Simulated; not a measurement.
# LuSb (rocksalt): response to moved atoms and strain

Aim: move atoms of LuSb (rocksalt) or strain its cell, and read the forces, the stress and the rise in energy. This structure was made by substitution into a known type, so it needn't be the compound's stable form.

Program: an electronic-structure code. Level of theory: DFT PBE, scalar-relativistic, plane waves, PAW. These are calculated values, not measurements.

## (1) The structure to begin with

The structure is cubic, space group Fm-3m (No. 225). Conventional cell: a = 6.090 Å, b = 6.090 Å, c = 6.090 Å, α = 90.00°, β = 90.00°, γ = 90.00°. Lu (site symmetry m-3m) is surrounded by 6 Sb at 3.04 Å. Sb (site symmetry m-3m) is surrounded by 6 Lu at 3.04 Å.

Structure file:

```
CELL_PARAMETERS angstrom
0.00000 3.04499 3.04499
3.04499 0.00000 3.04499
3.04499 3.04499 0.00000
ATOMIC_POSITIONS crystal
Lu 0.50000 0.50000 0.50000
Sb 0.00000 0.00000 0.00000
```

This cell comes from an earlier session at PBE: 28.233 Å³/atom at 0.00 GPa, on a 10×10×10 mesh.

The changes: atom 1 (Lu) moved 0.2 Å along y; atom 1 (Lu) moved 0.05 Å along y; strain e6 = +0.03, atoms carried along; strain e2 = +0.03, atoms carried along; all atoms moved at random (σ = 0.15 Å), cell strained at random (1 %); all atoms moved at random (σ = 0.03 Å), cell strained at random (1 %).

## (2) Atom 1 (Lu) moved 0.2 Å along y

File input.yaml:

```yaml
crystal:
  lattice:
    - [0.0, 3.0449949675, 3.0449949675]
    - [3.0449949675, 0.0, 3.0449949675]
    - [3.0449949675, 3.0449949675, 0.0]
  atoms:
    - { symbol: Lu, position: [0.5328407768, 0.4671592232, 0.5328407768] }
    - { symbol: Sb, position: [0.0, 0.0, 0.0] }
basis:
  ecutwfc: 420
  ecutrho_ratio: 4
kpoints:
  mp_grid: { grid: [10, 10, 10] }
hamiltonian:
  xc: pbe
scf:
  occupations: { method: gaussian, width: 0.05 }
output:
  forces: true
  stress: true
  eigenvalues: true
  write_density: true
  write_potential: true
  elf: true
  volumetric_format: npy
```

Command:

```console
> dft run input.yaml --threads 2 --pin off --max-ram 2662MiB --backend cpu --events-out ev --progress --plain --runs-dir out
```

The program printed, shortened:

```text
Warning: RAYON_NUM_THREADS=2 ignored (pool sized by the plan → 2); use --threads N
[...]
Pseudopotentials: kind: paw
Pseudopotential: Lu, paw, valence charge 25, recommended cutoff 420 eV (normal), Lu.paw
Pseudopotential: Sb, paw, valence charge 15, recommended cutoff 420 eV (normal), Sb.paw
Functional definition: PBE
[...]
Crystal: 2 atoms, lattice volume = 56.466 Å³
Basis set: ecut = 420 eV, 1067 PW (Γ), exchange–correlation on 60×60×60 points (8 copies of the dense FFT grid, shifted against one another)
Bands: 24, of which v1, the nominal top of the filled ones, is band 20 counted from 1 (19 counted from 0)
Symmetry: 8 space group operations
Space group: I4mm (ITA 107), of the structure as read, at distance tolerance 3.8e-5 Å
k-points: 102 of 1000 (time reversal used)
[...]
SCF iter   1: F=—  HF=-21218.805637 eV  |F-HF|=—  |Δ(HF+E_count)|=         —  Δρ=9.82e-4  dr2=5.13e-4  ethr=1.77e-3  ⟨swp⟩=5.3  Hψ=11856  notcnv=0
[...]
SCF iter   8: F=-21218.803094 eV  HF=-21218.803094 eV  |F-HF|=1.13e-8  |Δ(HF+E_count)|=   2.08e-8  Δρ=1.87e-6  dr2=1.05e-9  ethr=2.47e-11  ⟨swp⟩=10.9  Hψ=20443  notcnv=0
[...]
SCF converged after 8 iterations
Free energy (F): -21218.803094 eV
[...]
E sigma→0 (E₀):  -21218.802921 eV
Entropy (-TS):   -0.000347 eV (-0.173 meV/atom)
Fermi energy:    12.364946 eV
[...]
--- Forces (eV/Å), atoms counted from 1 ---
  atom   1  Lu     0.00000000    -1.06887011     0.00000000
  atom   2  Sb    -0.00000000     1.06887368     0.00000000
[...]
--- Stress (GPa, compression-positive) ---
       -0.037459       0.000000       0.000000
        0.000000       3.334259       0.000000
        0.000000       0.000000      -0.037459
  P = ⅓ Tr σ = 1.0864 GPa (10.864 kbar)
--- Band table (eV; the first three rows and the last of 102) ---
  k-point 0: bands = ["-44.3098", "-15.8463", "-15.8133", "-15.7874", "-15.7874", "-15.7801", "-14.9658", "-14.9658", "-14.9551", "1.9153", "6.9173", "6.9182", "6.9182", "6.9307", "6.9578", "6.9578", "6.9586", "12.6922", "12.6922", "12.7289", "13.5299", "13.9590", "13.9590", "14.2363"]
[...]
```

Wall time 22 s (2 threads of Arm Neoverse N1, shared host); peak memory 0.49 GiB.

In short: volume 28.233 Å³/atom, pressure 1.09 GPa, metallic.

Forces on the atoms, as numbers:

```
atom  x (eV/Å)  y (eV/Å)  z (eV/Å)
 Lu1     0.000    -1.069     0.000
 Sb2     0.000     1.069     0.000
```


Density in the ac plane at y = 0.000 (fractional), which holds Lu and Sb.

Ten even steps from '0' (0.04 e/Å³) to '9' (37.06 e/Å³):
```
3200000000000002
0000000000000000
0000000000000000
0000000000000000
0000000000000000
0000000000000000
1000000000000000
4310000000000013
9620000000000026
9620000000000026
3210000000000002
0000000000000000
0000000000000000
0000000000000000
0000000000000000
0000000000000000
0000000000000000
0000000000000000
3200000000000002
6410000000000014
```
Columns run along a and rows up along c, over one cell in 16 and 20 even steps from the bottom left corner. Atoms in the plane (fractional): Lu at (0.00, 0.53), Sb at (0.00, 0.00).

ELF in the same plane.

Values, 12 rows by 8 columns:
```
0.08 0.26 0.51 0.47 0.18 0.47 0.52 0.26
0.46 0.53 0.58 0.30 0.11 0.30 0.60 0.53
0.33 0.32 0.26 0.13 0.08 0.12 0.25 0.32
0.59 0.33 0.06 0.08 0.12 0.08 0.07 0.35
0.85 0.81 0.17 0.10 0.20 0.10 0.18 0.80
0.82 0.84 0.20 0.12 0.23 0.12 0.20 0.84
0.77 0.50 0.08 0.11 0.17 0.11 0.07 0.50
0.19 0.12 0.08 0.09 0.10 0.10 0.08 0.11
0.55 0.51 0.33 0.13 0.08 0.14 0.34 0.51
0.43 0.50 0.59 0.31 0.12 0.32 0.57 0.50
0.08 0.26 0.52 0.49 0.21 0.49 0.52 0.25
0.00 0.09 0.45 0.55 0.23 0.55 0.45 0.09
```
Columns run along a and rows up along c, over one cell in 8 and 12 even steps from the bottom left corner. Atoms in the plane (fractional): Lu at (0.00, 0.53), Sb at (0.00, 0.00).

Both are smooth PAW fields of the valence electrons: close to the nuclei they are not physical.

Outside the cores ELF peaks at 0.65 beside Sb, off the lines to its neighbours, 1.4 Å from Sb; 0.64 on the Sb–Lu line, 1.4 Å from Sb.

## (3) Atom 1 (Lu) moved 0.05 Å along y

Changes to input.yaml since step 2:

```diff
@@ -6,3 +6,3 @@
   atoms:
-    - { symbol: Lu, position: [0.5328407768, 0.4671592232, 0.5328407768] }
+    - { symbol: Lu, position: [0.5082101942, 0.4917898058, 0.5082101942] }
     - { symbol: Sb, position: [0.0, 0.0, 0.0] }
@@ -21,5 +21 @@
   eigenvalues: true
-  write_density: true
-  write_potential: true
-  elf: true
-  volumetric_format: npy
```

Command:

```console
> dft run input.yaml --threads 2 --pin off --max-ram 2662MiB --backend cpu --events-out ev --progress --plain --runs-dir out
```

The program printed, shortened:

```text
Warning: RAYON_NUM_THREADS=2 ignored (pool sized by the plan → 2); use --threads N
[...]
Pseudopotentials: kind: paw
Pseudopotential: Lu, paw, valence charge 25, recommended cutoff 420 eV (normal), Lu.paw
Pseudopotential: Sb, paw, valence charge 15, recommended cutoff 420 eV (normal), Sb.paw
Functional definition: PBE
[...]
Crystal: 2 atoms, lattice volume = 56.466 Å³
Basis set: ecut = 420 eV, 1067 PW (Γ), exchange–correlation on 60×60×60 points (8 copies of the dense FFT grid, shifted against one another)
Bands: 24, of which v1, the nominal top of the filled ones, is band 20 counted from 1 (19 counted from 0)
Symmetry: 8 space group operations
Space group: I4mm (ITA 107), of the structure as read, at distance tolerance 3.8e-5 Å
k-points: 102 of 1000 (time reversal used)
[...]
SCF iter   1: F=—  HF=-21218.901851 eV  |F-HF|=—  |Δ(HF+E_count)|=         —  Δρ=1.00e-3  dr2=5.91e-4  ethr=1.77e-3  ⟨swp⟩=5.3  Hψ=11746  notcnv=0
[...]
SCF iter   8: F=-21218.899058 eV  HF=-21218.899058 eV  |F-HF|=1.03e-8  |Δ(HF+E_count)|=   2.58e-7  Δρ=1.93e-6  dr2=2.45e-9  ethr=1.75e-10  ⟨swp⟩=7.0  Hψ=12719  notcnv=0
[...]
SCF converged after 8 iterations
Free energy (F): -21218.899058 eV
[...]
E sigma→0 (E₀):  -21218.898489 eV
Entropy (-TS):   -0.001137 eV (-0.569 meV/atom)
Fermi energy:    12.373307 eV
[...]
--- Forces (eV/Å), atoms counted from 1 ---
  atom   1  Lu     0.00000000    -0.25429924     0.00000000
  atom   2  Sb    -0.00000000     0.25430692     0.00000000
[...]
--- Stress (GPa, compression-positive) ---
        0.003180       0.000000       0.000000
        0.000000       0.205819       0.000000
        0.000000       0.000000       0.003180
  P = ⅓ Tr σ = 0.0707 GPa (0.707 kbar)
--- Band table (eV; the first three rows and the last of 102) ---
  k-point 0: bands = ["-44.3139", "-15.8287", "-15.8266", "-15.7928", "-15.7928", "-15.7922", "-14.9703", "-14.9703", "-14.9701", "1.9156", "6.9139", "6.9141", "6.9141", "6.9270", "6.9544", "6.9544", "6.9544", "13.0476", "13.0476", "13.0611", "13.5202", "13.5675", "13.5675", "14.2263"]
[...]
```

It took 15 s on 2 threads of Arm Neoverse N1, shared host; peak memory 0.5 GiB.

Read off: volume 28.233 Å³/atom, pressure 0.07 GPa, a metal on this mesh.

Forces on the atoms, as numbers:

| atom | x (eV/Å) | y (eV/Å) | z (eV/Å) |
| --- | --- | --- | --- |
| Lu1 | 0.000 | -0.254 | 0.000 |
| Sb2 | 0.000 | 0.254 | 0.000 |

## (4) Strain e6 = +0.03, atoms carried along

File input.yaml:

```yaml
crystal:
  lattice:
    - [0.0456749245, 3.0449949675, 3.0449949675]
    - [3.0449949675, 0.0456749245, 3.0449949675]
    - [3.090669892, 3.090669892, 0.0]
  atoms:
    - { symbol: Lu, position: [0.5, 0.5, 0.5] }
    - { symbol: Sb, position: [0.0, 0.0, 0.0] }
basis:
  ecutwfc: 420
  ecutrho_ratio: 4
kpoints:
  mp_grid: { grid: [10, 10, 10] }
hamiltonian:
  xc: pbe
scf:
  occupations: { method: gaussian, width: 0.05 }
output:
  forces: true
  stress: true
  eigenvalues: true
```

Command:

```console
> dft run input.yaml --threads 2 --pin off --max-ram 2662MiB --backend cpu --events-out ev --progress --plain --runs-dir out
```

The program printed, shortened:

```text
Warning: RAYON_NUM_THREADS=2 ignored (pool sized by the plan → 2); use --threads N
[...]
Pseudopotentials: kind: paw
Pseudopotential: Lu, paw, valence charge 25, recommended cutoff 420 eV (normal), Lu.paw
Pseudopotential: Sb, paw, valence charge 15, recommended cutoff 420 eV (normal), Sb.paw
Functional definition: PBE
[...]
Crystal: 2 atoms, lattice volume = 56.454 Å³
Basis set: ecut = 420 eV, 1095 PW (Γ), exchange–correlation on 60×60×60 points (8 copies of the dense FFT grid, shifted against one another)
Bands: 24, of which v1, the nominal top of the filled ones, is band 20 counted from 1 (19 counted from 0)
Symmetry: 8 space group operations
Space group: Immm (ITA 71), of the structure as read, at distance tolerance 3.8e-5 Å
k-points: 171 of 1000
[...]
SCF iter   1: F=—  HF=-21218.904624 eV  |F-HF|=—  |Δ(HF+E_count)|=         —  Δρ=9.44e-4  dr2=4.46e-4  ethr=1.77e-3  ⟨swp⟩=5.4  Hψ=19805  notcnv=0
[...]
SCF iter   8: F=-21218.901664 eV  HF=-21218.901664 eV  |F-HF|=7.16e-9  |Δ(HF+E_count)|=   3.23e-7  Δρ=2.86e-6  dr2=4.09e-9  ethr=1.53e-10  ⟨swp⟩=7.0  Hψ=21313  notcnv=0
[...]
SCF converged after 8 iterations
Free energy (F): -21218.901664 eV
[...]
E sigma→0 (E₀):  -21218.901239 eV
Entropy (-TS):   -0.000850 eV (-0.425 meV/atom)
Fermi energy:    12.358454 eV
[...]
--- Forces (eV/Å), atoms counted from 1 ---
  atom   1  Lu     0.00000000     0.00000000     0.00000000
  atom   2  Sb     0.00000000     0.00000000    -0.00000000
[...]
--- Stress (GPa, compression-positive) ---
        0.066694      -0.730425      -0.000000
       -0.730425       0.066694      -0.000000
       -0.000000      -0.000000      -0.017093
  P = ⅓ Tr σ = 0.0388 GPa (0.388 kbar)
--- Band table (eV; the first three rows and the last of 171) ---
  k-point 0: bands = ["-44.3118", "-15.8188", "-15.8172", "-15.7841", "-15.7839", "-15.7830", "-14.9691", "-14.9680", "-14.9679", "1.9206", "6.9150", "6.9158", "6.9178", "6.9290", "6.9563", "6.9565", "6.9565", "12.9788", "13.0940", "13.2288", "13.4051", "13.5070", "13.6436", "14.2319"]
[...]
```

It took 13 s on 2 threads of Arm Neoverse N1, shared host; peak memory 0.54 GiB.

This gives: volume 28.227 Å³/atom, pressure 0.04 GPa, metallic.

## (5) Strain e2 = +0.03, atoms carried along

Changes to input.yaml since step 4:

```diff
@@ -2,5 +2,5 @@
   lattice:
-    - [0.0456749245, 3.0449949675, 3.0449949675]
-    - [3.0449949675, 0.0456749245, 3.0449949675]
-    - [3.090669892, 3.090669892, 0.0]
+    - [0.0, 3.1363448165, 3.0449949675]
+    - [3.0449949675, 0.0, 3.0449949675]
+    - [3.0449949675, 3.1363448165, 0.0]
   atoms:
```

Command:

```console
> dft run input.yaml --threads 2 --pin off --max-ram 2662MiB --backend cpu --events-out ev --progress --plain --runs-dir out
```

The program printed, shortened:

```text
Warning: RAYON_NUM_THREADS=2 ignored (pool sized by the plan → 2); use --threads N
[...]
Pseudopotentials: kind: paw
Pseudopotential: Lu, paw, valence charge 25, recommended cutoff 420 eV (normal), Lu.paw
Pseudopotential: Sb, paw, valence charge 15, recommended cutoff 420 eV (normal), Sb.paw
Functional definition: PBE
[...]
Crystal: 2 atoms, lattice volume = 58.160 Å³
Basis set: ecut = 420 eV, 1131 PW (Γ), exchange–correlation on 60×60×60 points (8 copies of the dense FFT grid, shifted against one another)
Bands: 24, of which v1, the nominal top of the filled ones, is band 20 counted from 1 (19 counted from 0)
Symmetry: 16 space group operations
Space group: I4/mmm (ITA 139), of the structure as read, at distance tolerance 3.9e-5 Å
k-points: 102 of 1000
[...]
SCF iter   1: F=—  HF=-21218.887493 eV  |F-HF|=—  |Δ(HF+E_count)|=         —  Δρ=1.08e-3  dr2=6.26e-4  ethr=1.77e-3  ⟨swp⟩=5.3  Hψ=11767  notcnv=0
[...]
SCF iter   8: F=-21218.884711 eV  HF=-21218.884711 eV  |F-HF|=9.20e-10  |Δ(HF+E_count)|=   1.07e-7  Δρ=3.35e-6  dr2=4.06e-9  ethr=1.24e-10  ⟨swp⟩=6.2  Hψ=11745  notcnv=0
[...]
SCF converged after 8 iterations
Free energy (F): -21218.884711 eV
[...]
E sigma→0 (E₀):  -21218.884154 eV
Entropy (-TS):   -0.001115 eV (-0.557 meV/atom)
Fermi energy:    11.940312 eV
[...]
--- Forces (eV/Å), atoms counted from 1 ---
  atom   1  Lu     0.00000000     0.00000000    -0.00000000
  atom   2  Sb    -0.00000000     0.00000000    -0.00000000
[...]
--- Stress (GPa, compression-positive) ---
       -0.484931       0.000000       0.000000
        0.000000      -3.669300       0.000000
        0.000000       0.000000      -0.484931
  P = ⅓ Tr σ = -1.5464 GPa (-15.464 kbar)
--- Band table (eV; the first three rows and the last of 102) ---
  k-point 0: bands = ["-44.8495", "-16.2369", "-16.2363", "-16.2061", "-16.2061", "-16.2023", "-15.5116", "-15.4902", "-15.4902", "1.6117", "6.3855", "6.3916", "6.3916", "6.3995", "6.4244", "6.4261", "6.4261", "12.5804", "12.6079", "12.6079", "12.9607", "13.1603", "13.1603", "13.6387"]
[...]
```

Wall time 8.2 s (2 threads of Arm Neoverse N1, shared host); peak memory 0.48 GiB.

Read off: volume 29.080 Å³/atom, pressure -1.55 GPa, no gap.

## (6) All atoms moved at random (σ = 0.15 Å), cell strained at random (1 %)

File input.yaml:

```yaml
crystal:
  lattice:
    - [-0.0133354598, 2.9917766932, 3.0389016863]
    - [3.0415006354, -0.0193076634, 3.0448738899]
    - [3.1013659181, 3.0576141795, -0.0791729461]
  atoms:
    - { symbol: Lu, position: [0.5049370798, 0.5284666233, 0.4804701782] }
    - { symbol: Sb, position: [-0.0049370798, -0.0284666233, 0.0195298218] }
basis:
  ecutwfc: 420
  ecutrho_ratio: 4
kpoints:
  mp_grid: { grid: [10, 10, 10] }
hamiltonian:
  xc: pbe
scf:
  occupations: { method: gaussian, width: 0.05 }
output:
  forces: true
  stress: true
  eigenvalues: true
```

Command:

```console
> dft run input.yaml --threads 2 --pin off --max-ram 2662MiB --backend cpu --events-out ev --progress --plain --runs-dir out
```

The program printed, shortened:

```text
Warning: RAYON_NUM_THREADS=2 ignored (pool sized by the plan → 2); use --threads N
[...]
Pseudopotentials: kind: paw
Pseudopotential: Lu, paw, valence charge 25, recommended cutoff 420 eV (normal), Lu.paw
Pseudopotential: Sb, paw, valence charge 15, recommended cutoff 420 eV (normal), Sb.paw
Functional definition: PBE
[...]
Crystal: 2 atoms, lattice volume = 57.540 Å³
Basis set: ecut = 420 eV, 1129 PW (Γ), exchange–correlation on 60×60×60 points (8 copies of the dense FFT grid, shifted against one another)
Bands: 24, of which v1, the nominal top of the filled ones, is band 20 counted from 1 (19 counted from 0)
Symmetry: 1 space group operations
Space group: P1 (ITA 1), of the structure as read, at distance tolerance 3.9e-5 Å
k-points: 504 of 1000 (time reversal used)
[...]
SCF iter   1: F=—  HF=-21218.775133 eV  |F-HF|=—  |Δ(HF+E_count)|=         —  Δρ=9.76e-4  dr2=4.78e-4  ethr=1.77e-3  ⟨swp⟩=5.3  Hψ=59355  notcnv=0
[...]
SCF iter   7: F=-21218.772669 eV  HF=-21218.772669 eV  |F-HF|=1.17e-8  |Δ(HF+E_count)|=   5.61e-8  Δρ=1.09e-5  dr2=6.24e-8  ethr=2.50e-10  ⟨swp⟩=5.6  Hψ=75561  notcnv=0
[...]
SCF converged after 7 iterations
Free energy (F): -21218.772669 eV
[...]
E sigma→0 (E₀):  -21218.772432 eV
Entropy (-TS):   -0.000475 eV (-0.237 meV/atom)
Fermi energy:    12.118501 eV
[...]
--- Forces (eV/Å), atoms counted from 1 ---
  atom   1  Lu    -0.16935601     0.46301650    -0.93301351
  atom   2  Sb     0.16932945    -0.46302308     0.93295677
[...]
--- Stress (GPa, compression-positive) ---
       -1.535812      -0.313320       0.316562
       -0.313319       0.784761       1.184042
        0.316563       1.184043       1.454601
  P = ⅓ Tr σ = 0.2345 GPa (2.345 kbar)
--- Band table (eV; the first three rows and the last of 504) ---
  k-point 0: bands = ["-44.6473", "-16.1041", "-16.0800", "-16.0511", "-16.0477", "-16.0413", "-15.3039", "-15.2923", "-15.2826", "1.7202", "6.5845", "6.5879", "6.5898", "6.5979", "6.6232", "6.6237", "6.6257", "12.1534", "12.3599", "12.4735", "13.2464", "13.5482", "13.8604", "14.0788"]
[...]
```

It took 63 s on 2 threads of Arm Neoverse N1, shared host; peak memory 0.92 GiB.

This gives: volume 28.770 Å³/atom, pressure 0.23 GPa, a metal on this mesh.

Forces on the atoms, as numbers:

```
atom  x (eV/Å)  y (eV/Å)  z (eV/Å)
 Lu1    -0.169     0.463    -0.933
 Sb2     0.169    -0.463     0.933
```

## (7) All atoms moved at random (σ = 0.03 Å), cell strained at random (1 %)

File input.yaml:

```yaml
crystal:
  lattice:
    - [0.0145291986, 3.0405847496, 3.0095369907]
    - [2.9934243153, -0.016569384, 3.0406355733]
    - [2.9990907519, 3.0773497688, -0.0222358206]
  atoms:
    - { symbol: Lu, position: [0.5042705617, 0.4973965226, 0.4968168958] }
    - { symbol: Sb, position: [-0.0042705617, 0.0026034774, 0.0031831042] }
basis:
  ecutwfc: 420
  ecutrho_ratio: 4
kpoints:
  mp_grid: { grid: [10, 10, 10] }
hamiltonian:
  xc: pbe
scf:
  occupations: { method: gaussian, width: 0.05 }
output:
  forces: true
  stress: true
  eigenvalues: true
```

Command:

```console
> dft run input.yaml --threads 2 --pin off --max-ram 2662MiB --backend cpu --events-out ev --progress --plain --runs-dir out
```

The program printed, shortened:

```text
Warning: RAYON_NUM_THREADS=2 ignored (pool sized by the plan → 2); use --threads N
[...]
Pseudopotentials: kind: paw
Pseudopotential: Lu, paw, valence charge 25, recommended cutoff 420 eV (normal), Lu.paw
Pseudopotential: Sb, paw, valence charge 15, recommended cutoff 420 eV (normal), Sb.paw
Functional definition: PBE
[...]
Crystal: 2 atoms, lattice volume = 55.667 Å³
Basis set: ecut = 420 eV, 1083 PW (Γ), exchange–correlation on 60×60×60 points (8 copies of the dense FFT grid, shifted against one another)
Bands: 24, of which v1, the nominal top of the filled ones, is band 20 counted from 1 (19 counted from 0)
Symmetry: 1 space group operations
Space group: P1 (ITA 1), of the structure as read, at distance tolerance 3.8e-5 Å
k-points: 504 of 1000 (time reversal used)
[...]
SCF iter   1: F=—  HF=-21218.892442 eV  |F-HF|=—  |Δ(HF+E_count)|=         —  Δρ=9.46e-4  dr2=4.27e-4  ethr=1.77e-3  ⟨swp⟩=5.3  Hψ=58399  notcnv=0
[...]
SCF iter   8: F=-21218.889274 eV  HF=-21218.889274 eV  |F-HF|=2.01e-8  |Δ(HF+E_count)|=   3.95e-7  Δρ=4.31e-6  dr2=5.56e-9  ethr=1.52e-10  ⟨swp⟩=7.3  Hψ=64938  notcnv=0
[...]
SCF converged after 8 iterations
Free energy (F): -21218.889274 eV
[...]
E sigma→0 (E₀):  -21218.888918 eV
Entropy (-TS):   -0.000714 eV (-0.357 meV/atom)
Fermi energy:    12.567177 eV
[...]
--- Forces (eV/Å), atoms counted from 1 ---
  atom   1  Lu     0.21907904    -0.02679762    -0.05099562
  atom   2  Sb    -0.21908345     0.02679915     0.05099762
[...]
--- Stress (GPa, compression-positive) ---
        3.115793      -0.167644      -0.075000
       -0.167643      -0.652305       0.383096
       -0.075000       0.383095       0.693085
  P = ⅓ Tr σ = 1.0522 GPa (10.522 kbar)
--- Band table (eV; the first three rows and the last of 504) ---
  k-point 0: bands = ["-44.0523", "-15.6229", "-15.6196", "-15.5856", "-15.5852", "-15.5841", "-14.7203", "-14.7140", "-14.7072", "2.0653", "7.1669", "7.1694", "7.1716", "7.1843", "7.2120", "7.2126", "7.2132", "13.2303", "13.3322", "13.3816", "13.6345", "13.7714", "13.8448", "14.3936"]
[...]
```

Wall time 75 s (2 threads of Arm Neoverse N1, shared host); peak memory 0.91 GiB.

Result: volume 27.833 Å³/atom, pressure 1.05 GPa, no gap.

Forces on the atoms, as numbers:

| atom | x (eV/Å) | y (eV/Å) | z (eV/Å) |
| --- | --- | --- | --- |
| Lu1 | 0.219 | -0.027 | -0.051 |
| Sb2 | -0.219 | 0.027 | 0.051 |

## (8) Results

| change | change of free energy (meV/atom) | largest force (eV/Å) | largest change of stress (GPa) |
| --- | --- | --- | --- |
| atom 1 (Lu) moved 0.2 Å along y | 51.16 | 1.069 | 3.33 |
| atom 1 (Lu) moved 0.05 Å along y | 3.18 | 0.254 | 0.21 |
| strain e6 = +0.03, atoms carried along | 1.88 | 0.000 | 0.73 |
| strain e2 = +0.03, atoms carried along | 10.35 | 0.000 | 3.67 |
| all atoms moved at random (σ = 0.15 Å), cell strained at random (1 %) | 66.37 | 1.055 | 1.54 |
| all atoms moved at random (σ = 0.03 Å), cell strained at random (1 %) | 8.07 | 0.227 | 3.12 |

Moving atom 1 by 0.20 Å meets a restoring force of 1.069 eV/Å along the move, a force constant of about 5.3 eV/Å². Moving atom 1 by 0.05 Å meets a restoring force of 0.254 eV/Å along the move, a force constant of about 5.1 eV/Å². The strain e6 = +0.03 changes that stress component by -0.73 GPa (compression positive), a ratio of 24 GPa; that is a secant over a finite strain with the atoms carried along, not the elastic constant. The strain e2 = +0.03 changes that stress component by -3.67 GPa (compression positive), a ratio of 122 GPa; that is a secant over a finite strain with the atoms carried along, not the elastic constant. Not one of these changes lowers the energy. Spin–orbit coupling is left out, and it can open a gap where p bands of these elements cross. Spin–orbit coupling, which splits the 4f levels, is left out.
